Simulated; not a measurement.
# Ta2W3: a closer look at a trial structure, part 3 of 3

This session takes a relaxed cell of Ta2W3 and sets out to see whether it has a gap, which orbitals make up the states near it and how charge is shared, tighten the relaxation, test it by its phonons and repeat the electronic structure at other levels of theory.

DFT PBE, scalar-relativistic, plane waves, PAW. Earlier steps stand in the parts before.

### 6 Phonons at the zone centre

The input, input.yaml:

```yaml
crystal:
  lattice:
    - [-1.6130347445, 1.6130347445, 8.1013624841]
    - [1.6130347445, -1.6130347445, 8.1013624841]
    - [1.6130347445, 1.6130347445, -8.1013624841]
  atoms:
    - { symbol: Ta, position: [0.9002994568, 0.9002994568, 0.0] }
    - { symbol: Ta, position: [0.0997005432, 0.0997005432, 0.0] }
    - { symbol: W, position: [0.7029061377, 0.7029061377, 0.0] }
    - { symbol: W, position: [0.2970938623, 0.2970938623, 0.0] }
    - { symbol: W, position: [0.5, 0.5, 0.0] }
basis:
  ecutwfc: 420
kpoints:
  mp_grid: { grid: [16, 16, 16] }
hamiltonian:
  xc: pbe
scf:
  occupations: { method: fermi_dirac, width: 0.15 }
output:
  eigenvalues: true
phonons:
  method: dfpt
  eigenvectors: true
```

The run is started by

```bash
> dft run input.yaml --threads 4 --pin off --max-ram 8192MiB --backend cpu --events-out ev --progress --plain --runs-dir out
```

The log of the run:

```text
Warning: RAYON_NUM_THREADS=4 ignored (pool sized by the plan → 4); use --threads N
band count auto-derived: 42 (N_el = 68.0; filled up to band 34; 41 by the electrons, moments and atoms)
zone centre: on kpoints.mp_grid the ground state, and the responses unless they are solved on pairs of k-points, stand on 621 of the mesh's 4096 k-points, reduced under 4 symmetry operations, with k and −k counted as one. Each operation leaves every solved displacement unchanged or reverses it
Engine: dft, x86_64-unknown-linux-gnu
Pseudopotentials: kind: paw
Pseudopotential: Ta, paw, valence charge 13, recommended cutoff 420 eV (normal), Ta.paw
Pseudopotential: W, paw, valence charge 14, recommended cutoff 420 eV (normal), W.paw
Functional definition: PBE
  parameter kappa = 0.804
  parameter beta = 0.06672455060314922
  exchange = pbe_x(kappa = kappa, mu = beta*pi^2/3)
  correlation = pbe_c(beta = beta)
Crystal: 5 atoms, lattice volume = 84.315 Å³
Basis set: ecut = 420 eV, 1655 PW (Γ), exchange–correlation on 120×120×120 points (8 copies of the dense FFT grid, shifted against one another)
Bands: 42, of which v1, the nominal top of the filled ones, is band 34 counted from 1 (33 counted from 0)
Symmetry: 16 space group operations
k-points: 621 of 4096 (irreducible under 4 space group operations, time reversal used)
Non-local potential: Ta, projectors of the file, l = 0: 3, l = 1: 2, l = 2: 2, l = 3: 1
Non-local potential: W, projectors of the file, l = 0: 3, l = 1: 2, l = 2: 2, l = 3: 1
PAW form: soft (Blöchl's): semilocal exchange-correlation on the pseudo side does not see the compensation charge
PAW one-centre angular grid: Ta, 590 points (default); XC on 64 Gauss nodes
PAW one-centre angular grid: W, 590 points (default); XC on 64 Gauss nodes
Initial density: superposition of atomic densities (neutral atoms: chi_scale 0, normalization atom), corrected by the library's trained network
Initial wavefunctions: pseudopotential atomic-orbital guess
Functional: x = pbe(κ = 0.804, μ = 0.2195149727645171), c = pbe(β = 0.06672455060314922)
SCF iter   1: F=—  HF=-51019.633703 eV  |F-HF|=—  |Δ(HF+E_count)|=         —  Δρ=4.19e-3  dr2=4.60e-2  ethr=1.77e-3  ⟨swp⟩=4.3  Hψ=95651  notcnv=0
preconditioner: auto → Kerker (q_TF=auto, 2.632 Å⁻¹)  [metal: Δε(μ)=0.010 eV  Ē_g=5.000 eV  σ=0.150 eV  W_gap=0.02  n_scr=22 (ndim 8)  ℏωp=21.4 eV  f_vac=0.000  D(μ)=2.66/eV (n_scr^D=22)]
SCF iter   2: F=—  HF=-51019.629903 eV  |F-HF|=—  |Δ(HF+E_count)|=   3.80e-3  Δρ=2.47e-3  dr2=1.61e-2  ethr=6.77e-5  ⟨swp⟩=1.0  Hψ=31050  notcnv=0
SCF iter   3: F=—  HF=-51019.627923 eV  |F-HF|=—  |Δ(HF+E_count)|=   1.98e-3  Δρ=2.79e-4  dr2=7.72e-5  ethr=2.37e-5  ⟨swp⟩=2.1  Hψ=30546  notcnv=0
SCF iter   4: F=—  HF=-51019.627895 eV  |F-HF|=—  |Δ(HF+E_count)|=   2.76e-5  Δρ=5.70e-5  dr2=5.33e-6  ethr=1.14e-7  ⟨swp⟩=2.3  Hψ=44845  notcnv=0
SCF iter   5: F=—  HF=-51019.627885 eV  |F-HF|=—  |Δ(HF+E_count)|=   1.02e-5  Δρ=1.41e-5  dr2=1.50e-7  ethr=7.83e-9  ⟨swp⟩=2.0  Hψ=33453  notcnv=0
SCF iter   6: F=—  HF=-51019.627885 eV  |F-HF|=—  |Δ(HF+E_count)|=   2.36e-8  Δρ=2.18e-6  dr2=4.41e-9  ethr=2.20e-10  ⟨swp⟩=2.0  Hψ=38486  notcnv=0
SCF iter   7: F=—  HF=-51019.627885 eV  |F-HF|=—  |Δ(HF+E_count)|=  4.37e-11  Δρ=2.96e-7  dr2=6.95e-11  ethr=6.48e-12  ⟨swp⟩=2.6  Hψ=38512  notcnv=0
SCF iter   8: F=-51019.627885 eV  HF=-51019.627885 eV  |F-HF|=2.18e-11  |Δ(HF+E_count)|=    0.00e0  Δρ=5.18e-8  dr2=4.25e-12  ethr=1.00e-12  ⟨swp⟩=6.5  Hψ=118425  notcnv=0
SCF 1 converged in 8 iterations: F = -51019.627885 eV  dr2 = 4.25e-12
DFPT response loops at Γ: preconditioner auto → Kerker (q_TF=auto, 2.632 Å⁻¹) (partly filled bands, converged f_vac=0.000); β = 1.00, the filter's whole step (`scf.mixing.beta` (0.50) is not read by the response loops under this deck's `scf.mixing.preconditioner`; to damp them name `kerker` or `kerker_dos`, under which they read `scf.mixing.beta`, and type it under 1.00, their step now; both keys bind the ground state too); Broyden in place of MSR1
the response loops of the zone centre start from zero, take more passes and end by a threshold: the memory limit or budget leaves too little room for the subspace of the ground state's own states beside the solves, or none could be made (phonons.method)
```

Wall time 63 min (4 threads of Intel Xeon at 2.50GHz (Skylake/Cascade Lake), shared host).

It was stopped at the time limit.

### 7 The same geometry with r2SCAN

The input, input.yaml:

```yaml
crystal:
  lattice:
    - [-1.6122425474, 1.6122425474, 8.0981104727]
    - [1.6122425474, -1.6122425474, 8.0981104727]
    - [1.6122425474, 1.6122425474, -8.0981104727]
  atoms:
    - { symbol: Ta, position: [0.9002969966, 0.9002969966, 0.0] }
    - { symbol: Ta, position: [0.0997030034, 0.0997030034, 0.0] }
    - { symbol: W, position: [0.7028815048, 0.7028815048, 0.0] }
    - { symbol: W, position: [0.2971184952, 0.2971184952, 0.0] }
    - { symbol: W, position: [0.5, 0.5, 0.0] }
basis:
  ecutwfc: 500
kpoints:
  mp_grid: { grid: [16, 16, 16] }
  band_path:
    path:
      - [[0.0, 0.0, 0.0], [0.0, 0.0, 0.5], [0.25, 0.25, 0.25], [0.0, 0.5, 0.0], [0.0, 0.0, 0.0], [0.5, 0.5, -0.5], [0.25990908, 0.74009092, -0.25990908]]
      - [[-0.25990908, 0.25990908, 0.25990908], [0.0, 0.0, 0.0]]
      - [[0.0, 0.0, 0.5], [-0.01981816, 0.01981816, 0.5]]
      - [[0.5, 0.5, -0.01981816], [0.5, 0.5, -0.5]]
    npoints: 14
hamiltonian:
  xc: r2scan
scf:
  occupations: { method: gaussian, width: 0.1 }
  n_extra_bands: 12
output:
  forces: true
  stress: true
  eigenvalues: true
  populations: true
  dos: { projected: true, de: 0.02, nscf_kmesh: { grid: [20, 20, 20] } }
  bader: true
  write_density: true
  write_potential: true
  elf: true
  volumetric_format: npy
```

The run is started by

```bash
> dft run input.yaml --threads 4 --pin off --max-ram 8192MiB --backend cpu --events-out ev --progress --plain --runs-dir out
```

The log of the run:

```text
Warning: RAYON_NUM_THREADS=4 ignored (pool sized by the plan → 4); use --threads N
basis.fft_grid_basis auto: the FFT boxes are laid along the combinations [[1, -1, 0], [0, 1, 0], [1, 0, 1]] of the cell's own vectors, 4.560, 8.413 and 3.224 Å long. The dense box has 36×64×24 points. Along the cell's own vectors, as sized, it would have 64×64×64, 4.74 times as many. Of the 16 symmetry operations that the crystal satisfies within crystal.symmetry.tolerance (time reversal apart; of a slab, those that keep its plane) the dense box along the cell's own vectors carries 16, and the one as laid loses 14 of those. basis.fft_grid_basis: typed keeps the cell's own vectors: state it where this run's energies or levels are differenced outside the engine with another run's, or held beside a run that keeps those vectors. Those combinations have planes normal to reciprocal vector 3, as the cell's own vectors have. Each planar average written beside output.write_density, output.write_potential has a row for each plane of the box: 24. The volumetric files lie along those combinations, not along the cell's own vectors: a cube or XSF file states them, and fields.json those of NumPy files.
scf.n_extra_bands = 12 over 34 filled bands (N_el = 68.0): the run solves 46 bands
[... 2 set-up lines as earlier in the session ...]
Pseudopotential: Ta, paw, valence charge 13, recommended cutoff 500 eV (meta_gga), Ta.paw
Pseudopotential: W, paw, valence charge 14, recommended cutoff 500 eV (meta_gga), W.paw
Functional definition: r2SCAN
  parameter k0 = 0.174
  parameter k1 = 0.065
  parameter a1 = 4.9479
  exchange = r2scan_x(k0 = k0, k1 = k1, a1 = a1)
  correlation = r2scan_c
Crystal: 5 atoms, lattice volume = 84.199 Å³
Basis set: ecut = 500 eV, 2157 PW (Γ), FFT grids on a1−a2, a2, a1+a3, exchange–correlation on 144×256×96 points (64 copies of the dense FFT grid, shifted against one another)
Bands: 46, of which v1, the nominal top of the filled ones, is band 34 counted from 1 (33 counted from 0)
[... 2 set-up lines as earlier in the session ...]
k-points: 349 of 4096
[... 3 set-up lines as earlier in the session ...]
PAW frozen core: Ta, regenerated for the run's functional (the file was generated under x = pbe(κ = 0.804, μ = 0.2195149727645171), c = pbe(β = 0.06672455060314922))
PAW frozen core: W, regenerated for the run's functional (the file was generated under x = pbe(κ = 0.804, μ = 0.2195149727645171), c = pbe(β = 0.06672455060314922))
PAW one-centre angular grid: Ta, 590 points (default); XC on 160 Gauss nodes
PAW one-centre angular grid: W, 590 points (default); XC on 160 Gauss nodes
[... 2 set-up lines as earlier in the session ...]
Functional: x = r2scan, c = r2scan; τ floored in thin density (d = 2e-4 eV/Å³)
SCF iter   1: F=—  HF=-51081.049488 eV  |F-HF|=—  |Δ(HF+E_count)|=         —  Δρ=7.57e-3  dr2=7.04e-2  dr2_τ=1.76e-1  ethr=1.77e-3  ⟨swp⟩=5.0  Hψ=61757  notcnv=0  defer=354
preconditioner: auto → Kerker (q_TF=auto, 2.633 Å⁻¹)  [metal: Δε(μ)=0.006 eV  Ē_g=6.025 eV  σ=0.100 eV  W_gap=0.03  n_scr=22 (ndim 8)  ℏωp=21.4 eV  f_vac=0.000  D(μ)=2.29/eV (n_scr^D=12)]
SCF iter   2: F=—  HF=-51081.114632 eV  |F-HF|=—  |Δ(HF+E_count)|=   6.51e-2  Δρ=4.33e-3  dr2=1.37e-2  dr2_τ=1.39e-3  ethr=1.03e-4  ⟨swp⟩=2.2  Hψ=22011  notcnv=0  defer=389
SCF iter   3: F=—  HF=-51081.115449 eV  |F-HF|=—  |Δ(HF+E_count)|=   8.17e-4  Δρ=7.89e-4  dr2=8.10e-4  dr2_τ=1.22e-4  ethr=2.01e-5  ⟨swp⟩=2.0  Hψ=19051  notcnv=0  defer=389
SCF iter   4: F=—  HF=-51081.115431 eV  |F-HF|=—  |Δ(HF+E_count)|=   1.79e-5  Δρ=1.59e-4  dr2=3.06e-5  dr2_τ=2.76e-6  ethr=1.19e-6  ⟨swp⟩=2.0  Hψ=19138  notcnv=0  defer=389
SCF iter   5: F=—  HF=-51081.115429 eV  |F-HF|=—  |Δ(HF+E_count)|=   2.10e-6  Δρ=5.66e-5  dr2=1.09e-5  dr2_τ=1.25e-6  ethr=4.50e-8  ⟨swp⟩=2.0  Hψ=19207  notcnv=0  defer=389
SCF iter   6: F=—  HF=-51081.115428 eV  |F-HF|=—  |Δ(HF+E_count)|=   8.37e-7  Δρ=1.96e-5  dr2=6.34e-7  dr2_τ=1.04e-7  ethr=1.60e-8  ⟨swp⟩=2.0  Hψ=17234  notcnv=0  defer=389
SCF iter   7: F=-51081.115428 eV  HF=-51081.115428 eV  |F-HF|=1.52e-8  |Δ(HF+E_count)|=   5.84e-8  Δρ=5.97e-6  dr2=3.89e-8  dr2_τ=5.48e-9  ethr=1.47e-10  ⟨swp⟩=14.7  Hψ=105032  notcnv=0
SCF 1 converged in 7 iterations: F = -51081.115428 eV  dr2 = 3.89e-8
NSCF: frozen V_eff on 130 k-points
NSCF: frozen V_eff on 641 k-points
SCF converged after 7 iterations
Free energy (F): -51081.115428 eV
Harris-Foulkes:  -51081.115428 eV  (|F-HF|=1.52e-8)
Internal energy: -51081.103693 eV  (E = F + TS)
E sigma→0 (E₀):  -51081.109560 eV
Entropy (-TS):   -0.011735 eV (-2.347 meV/atom)
Fermi energy:    20.193306 eV
--- Per-component energies (eV) ---
  E_band       = -541.918249
  E_kinetic    = 2083.713052
  E_local      = -2965.810048  (includes V_loc(G=0)·N_el)
  E_nonlocal   = 34.693129
  E_hartree    = 1053.447869
  E_xc         = -1155.335317
  E_vxc        = -1223.076027  (∫ρ·V_xc dr)
  E_paw        = -42625.819195  (= ΣΔE_a)
  E_vpaw       = -641.060774  (= ΣTr[D̂ρ^β])
  E_aug_tail   = 0.000021  (compensation charges beyond the density's cutoff)
  E_vtau       = 62.724502  (kinetic-family band-sum trace: ∫τ·v_τ [+ j·A + Jᵃ·Aᵃ] dr)
  E_ewald      = -7502.716796
  E_core_change = -3.276407  (= ΣΔE_core)
  E_smearing   = -0.011735  (= −TS)
  E_closure    = -0.000000  (closes the sum)
  Σ components = -51081.115428   (vs F -51081.115428, Δ=0.00e0)
--- Forces (eV/Å), atoms counted from 1 ---
  atom   1  Ta    -0.00000000     0.00000000     0.03954932
  atom   2  Ta     0.00000000     0.00000000    -0.03954932
  atom   3  W      0.00000000     0.00000000     0.12724383
  atom   4  W     -0.00000000     0.00000000    -0.12724383
  atom   5  W      0.00000000     0.00000000    -0.00000000
  max |Σ_I F_I| component: 3.25e-19 eV/Å
--- Stress (GPa, compression-positive) ---
       -3.809516       0.000000       0.000000
        0.000000      -3.809516      -0.000000
        0.000000      -0.000000      -3.786832
  P = ⅓ Tr σ = -3.8020 GPa (-38.020 kbar)
--- Band table (eV; the first three rows and the last of 349) ---
  k-point 0: bands = ["-55.0567", "-54.9289", "-54.7246", "-48.7418", "-48.7379", "-18.8406", "-18.7846", "-18.7846", "-18.4697", "-18.3900", "-18.3088", "-18.3088", "-18.2713", "-18.2713", "-14.7383", "-14.5386", "-14.4967", "-14.4967", "-14.4734", "-14.4734", "11.2647", "14.4066", "14.6540", "15.8166", "16.0409", "16.1589", "16.2340", "19.7618", "19.8812", "19.8812", "19.9634", "20.0357", "20.3047", "20.3047", "20.5243", "20.5243", "21.4138", "22.4769", "23.7562", "23.8266", "23.9401", "23.9401", "24.2036", "24.2036", "24.6970", "25.3068"]
  k-point 1: bands = ["-55.0537", "-54.9308", "-54.7239", "-48.7411", "-48.7370", "-18.8476", "-18.7958", "-18.7925", "-18.4660", "-18.3765", "-18.3156", "-18.3126", "-18.2890", "-18.2759", "-14.7289", "-14.5417", "-14.5063", "-14.4987", "-14.4905", "-14.4818", "11.4544", "14.4882", "14.7230", "15.9305", "16.1537", "16.2727", "16.3493", "19.2874", "19.3409", "19.7437", "19.7626", "19.9842", "20.2236", "20.3387", "20.8899", "21.0504", "22.0900", "22.7097", "22.9225", "23.1744", "23.6144", "23.8285", "24.0024", "24.2553", "24.6558", "25.2922"]
  k-point 2: bands = ["-55.0450", "-54.9359", "-54.7220", "-48.7389", "-48.7344", "-18.8670", "-18.8276", "-18.8070", "-18.4599", "-18.3433", "-18.3406", "-18.3359", "-18.3199", "-18.2878", "-14.7056", "-14.5478", "-14.5348", "-14.5333", "-14.5090", "-14.5054", "11.9976", "14.7420", "14.9416", "16.2651", "16.4738", "16.6075", "16.6757", "18.7385", "18.8074", "19.1208", "19.3648", "19.6812", "19.9890", "20.5572", "21.1250", "21.4033", "21.7907", "21.8754", "23.2345", "23.5763", "23.8483", "24.0327", "24.1777", "24.4048", "24.5410", "25.1793"]
  k-point 348: bands = ["-55.0567", "-54.9290", "-54.7246", "-48.7420", "-48.7377", "-18.8461", "-18.7852", "-18.7852", "-18.4332", "-18.4210", "-18.2931", "-18.2931", "-18.2865", "-18.2865", "-14.7173", "-14.5598", "-14.4964", "-14.4964", "-14.4737", "-14.4737", "12.0868", "12.3194", "15.4624", "15.4872", "16.5222", "16.5645", "17.1937", "17.8693", "19.8368", "19.8368", "20.1809", "20.1809", "20.2234", "20.8400", "21.2700", "21.2700", "21.9913", "21.9913", "22.3361", "22.5609", "23.5501", "24.0262", "24.2557", "24.2599", "24.6362", "25.5871"]
--- Löwdin populations: 5 sites ---
  site symbol       q [e]
     0     Ta     12.8662
     1     Ta     12.8662
     2      W     13.8668
     3      W     13.8668
     4      W     13.9323
  spilling = 0.008849 (of n_electrons = 68.000000)
--- Bader charges: 5 sites ---
  site symbol  charge [e]  shift [e]
     0     Ta      0.7229     0.0002
     1     Ta      0.7229     0.0002
     2      W     -0.3601     0.0000
     3      W     -0.3601     0.0000
     4      W     -0.7256     0.0003
  estimated error of the sums over rays = 8.3e-4 e
```

Run time: 4.3 min. Hardware: 4 threads of Intel Xeon at 2.50GHz (Skylake/Cascade Lake), shared host; peak memory 2.2 GiB.

Site by site:

```csv
atom,Löwdin electrons,Bader charge (e),Bader volume (Å³)
Ta1,12.87,+0.72,14.8
Ta2,12.87,+0.72,14.8
W3,13.87,-0.36,17.8
W4,13.87,-0.36,17.8
W5,13.93,-0.73,19.0
```

The Löwdin counts miss 0.60 of the 68 electrons, which the atomic orbitals do not span, so they are no charges.

From bands.tsv, the levels nearest the Fermi level at the path's corners, in eV from the Fermi level:

```
point  band 30  band 31  band 32  band 33  band 34  band 35  band 36  band 37
    Γ    -0.31    -0.23    -0.16     0.11     0.11     0.33     0.33     1.22
    X    -2.30    -1.54    -1.28     0.17     0.26     1.33     3.29     3.44
    P    -1.99    -1.99    -0.65    -0.65     0.99     0.99     3.32     3.41
    N    -1.44    -0.56    -0.56    -0.42     0.40     0.83     1.24     1.27
    Γ    -0.31    -0.23    -0.16     0.11     0.11     0.33     0.33     1.22
    M    -0.36    -0.01    -0.01     0.03     0.65     1.08     1.08     1.80
    S    -1.11    -1.10    -1.08     0.48     0.62     0.73     0.84     1.89
   S0    -1.11    -1.10    -1.08     0.48     0.62     0.73     0.84     1.89
    Γ    -0.31    -0.23    -0.16     0.11     0.11     0.33     0.33     1.22
    X    -2.30    -1.54    -1.28     0.17     0.26     1.33     3.29     3.44
    R    -2.16    -1.55    -1.30     0.12     0.21     1.26     3.26     3.44
    G    -2.16    -1.55    -1.30     0.12     0.21     1.26     3.26     3.44
    M    -0.36    -0.01    -0.01     0.03     0.65     1.08     1.08     1.80
```

States per cell in windows of 1 eV, from dos.tsv and pdos.tsv (zero at the Fermi level):

| from | to | total | Ta 5d | W 6s | W 5d |
| --- | --- | --- | --- | --- | --- |
| -8 | -7 | 0.38 | 0.01 | 0.21 | 0.01 |
| -7 | -6 | 0.65 | 0.03 | 0.32 | 0.05 |
| -6 | -5 | 1.68 | 0.28 | 0.54 | 0.47 |
| -5 | -4 | 3.49 | 0.87 | 0.52 | 1.64 |
| -4 | -3 | 4.22 | 1.29 | 0.26 | 2.36 |
| -3 | -2 | 5.40 | 1.57 | 0.04 | 3.62 |
| -2 | -1 | 6.45 | 2.13 | 0.18 | 3.77 |
| -1 | 0 | 5.58 | 1.69 | 0.26 | 3.04 |
| 0 | 1 | 1.63 | 0.47 | 0.06 | 0.78 |
| 1 | 2 | 2.70 | 1.11 | 0.04 | 1.42 |
| 2 | 3 | 4.18 | 1.61 | 0.05 | 2.40 |
| 3 | 4 | 6.05 | 2.04 | 0.08 | 3.78 |

The solved bands begin to run out at 4.7 eV, so nothing above is shown.

Below -8 eV lie 40 or so more states.

Axes a, b and c in the maps are those of this run's conventional cell (a, b, c = 3.224, 3.224, 16.196 Å).

Density in a lattice plane of the grid's cell (edges 3.22 and 16.20 Å, at 0.000 of the third edge), which holds Ta and W.

Values in e/Å³, 12 rows by 6 columns:
```
4.21 3.34 0.41 0.24 0.41 3.34
0.37 0.32 0.27 0.26 0.27 0.32
1.90 0.93 0.34 0.27 0.34 0.93
3.80 1.82 0.36 0.26 0.36 1.82
0.27 0.27 0.26 0.24 0.26 0.27
3.57 4.13 0.47 0.26 0.47 4.13
0.27 0.27 0.26 0.24 0.26 0.27
3.80 1.82 0.36 0.26 0.36 1.82
1.90 0.93 0.34 0.27 0.34 0.93
0.37 0.32 0.27 0.26 0.27 0.32
4.21 3.34 0.41 0.24 0.41 3.34
0.23 0.25 0.26 0.26 0.26 0.25
```
Columns run along the first of these edges and rows up along the second, over one cell in 6 and 12 even steps from the bottom left corner. Atoms in the plane (fractional): Ta at (0.00, 0.90), Ta at (0.00, 0.10), W at (0.00, 0.70), W at (0.00, 0.30), W at (0.00, 0.50).

ELF in the same plane.

Ten even steps from '0' (0.00) to '9' (0.67):
```
744844
092529
744844
577677
744744
092629
545854
677577
645854
092629
645854
677577
545854
092629
744744
577677
744844
092529
744844
577677
```
Columns run along the first of these edges and rows up along the second, over one cell in 6 and 20 even steps from the bottom left corner. Atoms in the plane (fractional): Ta at (0.00, 0.90), Ta at (0.00, 0.10), W at (0.00, 0.70), W at (0.00, 0.30), W at (0.00, 0.50).

Both are smooth fields of the valence electrons: close to the nuclei they are not physical.

Maxima of ELF outside the ion cores: 0.57 between the atoms, 1.8 Å from W.

### 8 Comparison of the levels of theory

| level | gap (eV) | pressure (GPa) | CPU time | against the first |
| --- | --- | --- | --- | --- |
| PBE | 0.00 | 0.0 | 8.9 min | × 1 |
| r2SCAN | 0.00 | -3.8 | 15 min | × 1.7 |

All at the geometry relaxed with the first.

### 9 Outcome

What follows sums up all 3 parts.

```
                          quantity                         value
                               gap                  none (metal)
         states at the Fermi level          2.27 per eV per cell
                     Bader charges  Ta +0.64, W -0.65 to -0.32 e
                      gap (r2SCAN)                  none (metal)
states at the Fermi level (r2SCAN)          2.22 per eV per cell
            Bader charges (r2SCAN)  Ta +0.72, W -0.73 to -0.36 e
```

**Reading.** It comes out metallic. Of the projected weight within 0.25 eV of the Fermi level, the largest part is W 5d (57 %) and Ta 5d (32 %). Bader charges reach 0.6 e, so charge transfer in this metal is moderate. All levels find a metal. At this fixed cell r2SCAN gives -3.8 GPa, so it would relax to a smaller volume. These runs have no spin-orbit coupling; with Ta, W it would split and shift bands.
